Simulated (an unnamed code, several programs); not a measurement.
MgSnP2, ordered on the zincblende lattice (P-4m2) with 4 atoms a cell, relaxed with r2SCAN in the unnamed code (plane waves, PAW): space group P-4m2 (No. 115), tetragonal; conventional cell a = 4.085 Å, c = 5.970 Å, 24.90 Å³ an atom. Mg is surrounded by 4 P at 2.52 Å; P is surrounded by 2 Mg at 2.52 Å and 2 Sn at 2.53 Å; Sn is surrounded by 4 P at 2.53 Å. The cell was then scaled with its shape and fractional coordinates held, which makes it stiffer than a relaxed compression. All values are calculated for a non-magnetic cell, which may be hypothetical.

```csv
V (Å³/atom),E (meV/atom)
23.408,20.27
24.902,0.00
25.649,4.32
26.396,16.38
```

**Question.** Pass a cubic E = c₀ + c₁u + c₂u² + c₃u³, with u = V − 25.089 Å³, through these points.

**Answer.** c₀ = 0.28, c₁ = +2.979, c₂ = 7.891, c₃ = -0.5688 (meV and Å³).

**Question.** Where is the minimum, and what bulk modulus follows?

**Answer.** dE/du = 0 at u = -0.185, so V₀ = 24.90 Å³. B = V₀ d²E/dV² = 24.90 × (2c₂ + 6c₃u) = 24.90 × 16.413 = 409 meV/Å³, and 1 meV/Å³ is 0.16022 GPa: 65 GPa. A third-order Birch-Murnaghan fit to all five points gives 24.90 Å³ and 65 GPa.

**Question.** Predict the energy and the pressure at the withheld volume, 24.155 Å³.

**Answer.** With u = -0.934: E ≈ 4.84 meV and P = −dE/dV ≈ +2.12 GPa. The run gives 4.78 meV and, from its stress, +2.11 GPa.

Timing: 5 of the runs behind this (r2SCAN single point; inputs of 4 atoms) needed 4 to 4.6 s of wall time each (median 4.2 s), on 2 threads of AMD EPYC 9B14 (Zen 4). Launch command: `dft run input.yaml --threads 2 --pin off --max-ram 2764MiB --backend cpu --events-out ev --progress --plain --runs-dir out`. The hosts were shared, so the times are rough. The unnamed code was a development build.
